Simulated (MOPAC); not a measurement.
# C2H5FOSi (SMILES FC1CO[SiH2]1) at AM1

Aim: the adiabatic ionisation energy of C2H5FOSi at AM1, from 2 runs. 

Program for the calculation: MOPAC 23.2.5.

## Step 1: The molecule

C2H5FOSi has 10 atoms, charge 0, and is taken as a singlet. SMILES: `FC1CO[SiH2]1`. All atoms were displaced at random from a relaxed shape. The run starts from this shape.

Bond lengths: F1–C2 1.385 Å, C2–C3 1.527 Å, C3–O4 1.448 Å, C2–Si5 1.895 Å, O4–Si5 1.668 Å, C2–H6 1.117 Å, C3–H7 1.092 Å, C3–H8 1.070 Å, Si5–H9 1.502 Å, Si5–H10 1.453 Å. Some angles: F1–C2–C3 113.9°, F1–C2–Si5 117.5°, C3–C2–Si5 83.4°, C2–C3–O4 101.4°, C3–O4–Si5 94.5°, C2–Si5–O4 80.2°, F1–C2–H6 107.6°, C3–C2–H6 113.9°, Si5–C2–H6 118.9°, C2–C3–H7 109.5°.

## Step 2: A geometry optimisation at AM1

The input, c2h5fosi.mop:

```
AM1 PRECISE CYCLES=300 EF DISP GNORM=0.05 GRADIENTS THREADS=1 AUX(PRECISION=6)

FC1CO[SiH2]1
F -1.808548 1 -0.323731 1 -0.820049 1
C -0.861684 1 -0.092502 1 0.164179 1
C 0.292352 1 -1.092526 1 0.161154 1
O 1.431667 1 -0.214624 1 -0.008172 1
Si 0.509349 1 1.159433 1 -0.217714 1
H -1.398880 1 -0.024336 1 1.141442 1
H 0.193921 1 -1.759412 1 -0.697650 1
H 0.404982 1 -1.662845 1 1.059232 1
H 0.834652 1 2.237432 1 0.775961 1
H 0.516306 1 1.743694 1 -1.548401 1
```

On the command line:

```sh
$ mopac c2h5fosi.mop
```

c2h5fosi.out:

```text
MOPAC v23.2.5
AM1 CALCULATION RESULTS
[...]
 *  GNORM      - EXIT WHEN GRADIENT NORM DROPS BELOW 0.050
[...]
           Empirical Formula: C2 H5 O F Si  =    10 atoms
      MOLECULAR POINT GROUP   :   C1
[...]
 CYCLE:     1 TIME:   0.004 TIME LEFT:  2.00D  GRAD.:   186.967 HEAT: -81.26569
[...]
 CYCLE:    40 TIME:   0.000 TIME LEFT:  2.00D  GRAD.:     0.047 HEAT: -92.66854
[...]
     SCF FIELD WAS ACHIEVED
[...]
                              SUM =        -92.66854 KCAL/MOL = FINAL HEAT OF FORMATION
          TOTAL ENERGY            =      -1214.24393 EV
          ELECTRONIC ENERGY       =      -3476.39987 EV
          CORE-CORE REPULSION     =       2262.15594 EV
          COSMO AREA              =        119.75 SQUARE ANGSTROMS
          COSMO VOLUME            =        111.40 CUBIC ANGSTROMS
          GRADIENT NORM           =          0.04672          =       0.01478 PER ATOM
          IONIZATION POTENTIAL    =         10.703503 EV
          HOMO LUMO ENERGIES (EV) =        -10.704 -0.025
          NO. OF FILLED LEVELS    =         15
          MOLECULAR WEIGHT        =         92.1448         POINT GROUP:  C1
[...]
                             CARTESIAN COORDINATES
   1    F       -1.791545622    -0.303572075    -0.818997779
   2    C       -0.848807819    -0.067860525     0.147680289
   3    C        0.306833642    -1.121686054     0.166527592
   4    O        1.449619380    -0.303187886    -0.033485457
   5   Si        0.474611033     1.223319069    -0.220342179
   6    H       -1.354819366    -0.017562029     1.142364550
   7    H        0.222551181    -1.866059182    -0.664570943
   8    H        0.394485901    -1.650807358     1.147850709
   9    H        0.728765840     2.216385783     0.804523206
  10    H        0.503585902     1.796270588    -1.551014820
           Empirical Formula: C2 H5 O F Si  =    10 atoms
[...]
              NET ATOMIC CHARGES AND DIPOLE CONTRIBUTIONS
  ATOM NO.   TYPE          CHARGE      No. of ELECS.   s-Pop       p-Pop
    1          F          -0.151146        7.1511     1.91887     5.23228
    2          C          -0.306970        4.3070     1.29296     3.01401
    3          C          -0.040619        4.0406     1.24207     2.79855
    4          O          -0.493356        6.4934     1.89292     4.60044
    5         Si           1.091317        2.9087     0.86119     2.04749
    6          H           0.102725        0.8973     0.89727
    7          H           0.103744        0.8963     0.89626
    8          H           0.098489        0.9015     0.90151
    9          H          -0.207382        1.2074     1.20738
   10          H          -0.196802        1.1968     1.19680
 DIPOLE           X         Y         Z       TOTAL
 POINT-CHG.    -0.028     2.045     0.709     2.165
 HYBRID        -0.507    -0.527     0.180     0.753
 SUM           -0.535     1.518     0.889     1.839
[...]
 * JOB ENDED NORMALLY *
[...]
```

Run time: 0.06 s. Hardware: 1 thread of Intel Xeon 6975P-C (Granite Rapids), shared host.

Steps, from the record of the run:

| step | energy from the first frame kept (eV) | largest force (eV/Å) |
| --- | --- | --- |
| 0 | 0.0000 | 5.6393 |
| 2 | -0.3951 | 1.7555 |
| 4 | -0.4701 | 0.2881 |
| 6 | -0.4780 | 0.2198 |
| 8 | -0.4868 | 0.2442 |
| 10 | -0.4894 | 0.2123 |
| 12 | -0.4925 | 0.0615 |
| 14 | -0.4932 | 0.0502 |
| 16 | -0.4937 | 0.0388 |
| 18 | -0.4941 | 0.0220 |
| 20 | -0.4942 | 0.0127 |
| 22 | -0.4943 | 0.0127 |
| 24 | -0.4944 | 0.0101 |
| 26 | -0.4944 | 0.0096 |
| 28 | -0.4945 | 0.0055 |
| 30 | -0.4945 | 0.0032 |
| 32 | -0.4945 | 0.0022 |
| 34 | -0.4945 | 0.0017 |
| 36 | -0.4945 | 0.0018 |
| 38 | -0.4945 | 0.0011 |
| 39 | -0.4945 | 0.0010 |

After the run. Bond lengths: F1–C2 1.371 Å, C2–C3 1.564 Å, C3–O4 1.420 Å, C2–Si5 1.885 Å, O4–Si5 1.821 Å, C2–H6 1.117 Å, C3–H7 1.119 Å, C3–H8 1.118 Å, Si5–H9 1.450 Å, Si5–H10 1.449 Å. Some angles: F1–C2–C3 113.6°, F1–C2–Si5 117.6°, C3–C2–Si5 86.9°, C2–C3–O4 101.8°, C3–O4–Si5 93.8°, C2–Si5–O4 77.4°, F1–C2–H6 108.9°, C3–C2–H6 110.7°, Si5–C2–H6 117.4°, C2–C3–H7 112.6°.

## Step 3: The doublet cation: a structure relaxation at AM1

The input, mol.mop:

```
AM1 DISP DOUBLET GNORM=0.05 CHARGE=1 CYCLES=300 THREADS=1 AUX(PRECISION=6)
optimise of C2H5FOSi

F -1.791546 1 -0.303572 1 -0.818998 1
C -0.848808 1 -0.067861 1 0.147680 1
C 0.306834 1 -1.121686 1 0.166528 1
O 1.449619 1 -0.303188 1 -0.033485 1
Si 0.474611 1 1.223319 1 -0.220342 1
H -1.354819 1 -0.017562 1 1.142365 1
H 0.222551 1 -1.866059 1 -0.664571 1
H 0.394486 1 -1.650807 1 1.147851 1
H 0.728766 1 2.216386 1 0.804523 1
H 0.503586 1 1.796271 1 -1.551015 1
```

On the command line:

```sh
$ mopac mol.mop
```

mol.out:

```text
MOPAC v23.2.5
AM1 CALCULATION RESULTS
[...]
 *  GNORM      - EXIT WHEN GRADIENT NORM DROPS BELOW 0.050
[...]
           Empirical Formula: C2 H5 O F Si  =    10 atoms
      MOLECULAR POINT GROUP   :   C1
[...]
 CYCLE:     1 TIME:   0.004 TIME LEFT:  2.00D  GRAD.:    96.825 HEAT:  137.2075
[...]
 CYCLE:    38 TIME:   0.004 TIME LEFT:  2.00D  GRAD.:     0.045 HEAT:  130.7552
[...]
     SCF FIELD WAS ACHIEVED
[...]
                              SUM =        130.75515 KCAL/MOL = FINAL HEAT OF FORMATION
          TOTAL ENERGY            =      -1204.55536 EV
          ELECTRONIC ENERGY       =      -3465.44331 EV
          CORE-CORE REPULSION     =       2260.88795 EV
          COSMO AREA              =        120.70 SQUARE ANGSTROMS
          COSMO VOLUME            =        112.19 CUBIC ANGSTROMS
          GRADIENT NORM           =          0.04473          =       0.01415 PER ATOM
          IONIZATION POTENTIAL    =         16.369678 EV
          ALPHA SOMO LUMO (EV)    =        -16.377 -6.473
          BETA  SOMO LUMO (EV)    =        -16.370 -8.364
          NO. OF ALPHA ELECTRONS  =         15
          NO. OF BETA  ELECTRONS  =         14
          MOLECULAR WEIGHT        =         92.1448         POINT GROUP:  C1
[...]
                             CARTESIAN COORDINATES
   1    F       -1.753065179    -0.293794325    -0.828896351
   2    C       -0.829507675    -0.063453618     0.152787717
   3    C        0.312393108    -1.115973548     0.177087763
   4    O        1.428855492    -0.369812388    -0.039274093
   5   Si        0.409213750     1.302435522    -0.224829856
   6    H       -1.349800325    -0.029599029     1.147668619
   7    H        0.239577627    -1.947222384    -0.616474462
   8    H        0.433194711    -1.727583550     1.139127286
   9    H        0.818877199     2.194237854     0.837638866
  10    H        0.527778791     1.758819422    -1.593162680
           Empirical Formula: C2 H5 O F Si  =    10 atoms
[...]
              NET ATOMIC CHARGES AND DIPOLE CONTRIBUTIONS
  ATOM NO.   TYPE          CHARGE      No. of ELECS.   s-Pop       p-Pop
    1          F          -0.097287        7.0973     1.92073     5.17655
    2          C          -0.301857        4.3019     1.29195     3.00990
    3          C          -0.143539        4.1435     1.27334     2.87020
    4          O          -0.127531        6.1275     1.89511     4.23242
    5         Si           1.195343        2.8047     0.91467     1.88999
    6          H           0.164837        0.8352     0.83516
    7          H           0.272655        0.7273     0.72734
    8          H           0.261686        0.7383     0.73831
    9          H          -0.117495        1.1175     1.11749
   10          H          -0.106812        1.1068     1.10681
 DIPOLE           X         Y         Z       TOTAL
 POINT-CHG.     2.571     1.235     1.583     3.262
 HYBRID        -0.247    -0.875     0.169     0.925
 SUM            2.324     0.360     1.751     2.932
[...]
                    (S**2)  =    0.757943
[...]
 * JOB ENDED NORMALLY *
[...]
```

Run time: 0.08 s. Hardware: 1 thread of Intel Xeon 6975P-C (Granite Rapids), shared host.

Steps, from the record of the run:

| step | energy from the first frame kept (eV) | largest force (eV/Å) |
| --- | --- | --- |
| 0 | 0.0000 | 2.6622 |
| 2 | -0.1915 | 1.9991 |
| 4 | -0.2175 | 1.4494 |
| 6 | -0.2564 | 0.8272 |
| 8 | -0.2712 | 0.3940 |
| 10 | -0.2761 | 0.1552 |
| 12 | -0.2775 | 0.0641 |
| 14 | -0.2785 | 0.0468 |
| 16 | -0.2793 | 0.0327 |
| 18 | -0.2795 | 0.0181 |
| 20 | -0.2796 | 0.0110 |
| 22 | -0.2797 | 0.0115 |
| 24 | -0.2797 | 0.0117 |
| 26 | -0.2798 | 0.0064 |
| 28 | -0.2798 | 0.0062 |
| 30 | -0.2798 | 0.0059 |
| 32 | -0.2798 | 0.0028 |
| 34 | -0.2798 | 0.0018 |
| 36 | -0.2798 | 0.0013 |
| 37 | -0.2798 | 0.0010 |

After the run. Bond lengths: F1–C2 1.367 Å, C2–C3 1.553 Å, C3–O4 1.360 Å, C2–Si5 1.882 Å, O4–Si5 1.967 Å, C2–H6 1.123 Å, C3–H7 1.152 Å, C3–H8 1.146 Å, Si5–H9 1.446 Å, Si5–H10 1.447 Å. Some angles: F1–C2–C3 113.2°, F1–C2–Si5 115.0°, C3–C2–Si5 90.6°, C2–C3–O4 103.3°, C3–O4–Si5 93.2°, C2–Si5–O4 72.9°, F1–C2–H6 109.2°, C3–C2–H6 110.3°, Si5–C2–H6 117.4°, C2–C3–H7 115.6°.

## Step 4: What came out

Level: AM1.

```
                                                               quantity           value
                                    run 1, AM1: total energy at the end    -44.62264 Eh
                                              run 1, AM1: dipole moment          1.84 D
                                                run 1, AM1: HOMO energy       -10.70 eV
                                                run 1, AM1: LUMO energy        -0.03 eV
                                              run 1, AM1: HOMO–LUMO gap        10.68 eV
                                          run 1, AM1: heat of formation  -92.7 kcal/mol
                                doublet cation: total energy at the end    -44.26659 Eh
                             doublet cation: HOMO energy (over α and β)       -16.37 eV
                             doublet cation: LUMO energy (over α and β)        -8.36 eV
                                      doublet cation: heat of formation  130.8 kcal/mol
                                                   doublet cation: ⟨S²⟩           0.758
adiabatic ionisation energy (to the doublet cation, no zero-point term)        9.689 eV
```

What this shows: The adiabatic ionisation energy (to the doublet cation, no zero-point term) is 9.69 eV (223 kcal/mol). The optimisation (run 1, AM1) took 39 steps and changed the energy by -0.494 eV. The optimisation (doublet cation) took 37 steps and changed the energy by -0.280 eV.
